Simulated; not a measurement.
Run this with the program, Python API and show what comes out.

The script reads `ch7gens.xyz`:
```text
11

N    -0.90950    1.10120    0.85700
C     0.07920    0.13330    0.68550
S    -0.44120   -1.38550    1.53580
Ge    0.46140   -0.24210   -1.20890
H    -1.81830    0.81460    0.33220
H    -0.63970    2.03860    0.37080
H     1.05530    0.51260    1.13720
H     0.88030   -1.98340    1.33400
H     1.51200   -1.29800   -1.29690
H    -0.91790   -0.79490   -1.81220
H     0.80380    1.04670   -1.91380
```

`ch7gens.py`:
```python
'''Single point of CH7GeNS in a Gaussian basis.'''

from pathlib import Path

import dft as az
import numpy as np

system = az.Crystal.molecule_from_extxyz('ch7gens.xyz')

model = system.calculation().basis(gaussian='cc-pVDZ').functional('B3LYP').forces().orbitals()
outcome = model.run(runs_dir='out')
data = outcome.report

print(f'E = {data["free_energy_ev"]:.6f} eV = {data["free_energy_ev"] / 27.211386246:.7f} Ha')
print('converged:', data['converged'], ' doubts:', data['published_state_doubts'] or 'none')

field = data['mean_field']
print('<S^2> =', round(abs(field['state']['spin_squared']), 4), ' relativity:', field['relativity'])
print('passes:', field['passes'])
if 'symmetry' in field:
    print('occupied orbitals by irrep:', field['symmetry']['occupied'])

symbols = [site.symbol for site in system.cartesian_sites]
print('forces (eV/A)')
for symbol, f in zip(symbols, data['forces_ev_ang']):
    print(f'  {symbol:2s} {f[0]:9.4f} {f[1]:9.4f} {f[2]:9.4f}')

charges = data['charge_distribution']
dipole = np.array(charges['dipole_moment_e_ang']) * 4.803205
print('dipole (D): {:.3f} {:.3f} {:.3f}, length {:.3f}'.format(*dipole, np.linalg.norm(dipole)))
print('atom  Mulliken   Lowdin')
for symbol, m, l in zip(symbols, charges['mulliken_charges_e'], charges['lowdin_charges_e']):
    print(f'{symbol:4s} {m:9.3f} {l:8.3f}')

lines = Path(data['orbitals_path']).read_text().splitlines()
field_of = lambda key: [line.split('=')[1].strip() for line in lines if line.startswith(key)]
orbitals = [(27.211386 * float(e), s, float(n)) for e, s, n in zip(field_of('Ene='), field_of('Spin='), field_of('Occup='))]
homo = max(e for e, _, n in orbitals if n > 0.5)
lumo = min(e for e, _, n in orbitals if n < 0.5)
print(f'HOMO {homo:.3f} eV, LUMO {lumo:.3f} eV, gap {lumo - homo:.3f} eV')
```

Running `python ch7gens.py` prints:
```text
E = -69994.482628 eV = -2572.2497926 Ha
converged: True  doubts: none
<S^2> = 0.0  relativity: none
passes: {'evaluations': 15, 'products': 13}
occupied orbitals by irrep: [{'A': 34}, {'A': 34}]
forces (eV/A)
  N    -3.1814    3.1641   -1.4108
  C     2.5680   -0.0975   -0.3147
  S     1.9974   -1.4014    0.2272
  Ge   -1.5403   -0.6052   -0.2834
  H     1.7352    0.5040    1.0029
  H    -0.4358   -1.9604    1.0633
  H    -0.9810   -0.3623   -0.1436
  H    -1.9860    0.5318    0.3893
  H     0.7997   -0.6405   -0.3419
  H     0.7184    0.2840    0.2074
  H     0.3059    0.5833   -0.3958
dipole (D): 0.942 1.051 -1.088, length 1.782
atom  Mulliken   Lowdin
N       -0.178    0.142
C       -0.162   -0.384
S       -0.055    0.238
Ge       0.269    0.139
H        0.102    0.018
H        0.105    0.029
H        0.056    0.009
H        0.075    0.002
H       -0.076   -0.070
H       -0.064   -0.053
H       -0.075   -0.069
HOMO -5.849 eV, LUMO -0.463 eV, gap 5.386 eV
```

Caveats:
- Total energies depend on the basis set; only differences at equal settings carry meaning.
- The geometry is a force-field or estimated start, not a minimum of this method, and the basis set is short of its limit.
- The Löwdin charges here are taken after orthogonalising the functions within each atom; they differ from plain Löwdin charges, and their signs can be unphysical.
- b3lyp holds the VWN-RPA fit, as in Gaussian; the form of ORCA and Turbomole is b3lyp5.
- Levels such as HOMO and LUMO are orbital energies: with these approximate functionals they aren't the ionisation energy and electron affinity, and their gap isn't the fundamental gap.
- Timing: 6.7 s on 1 thread of Arm Neoverse V2, on a shared host, peak memory 0.32 GiB.

(Lines on the test bed's own set-up are left out of the output.)
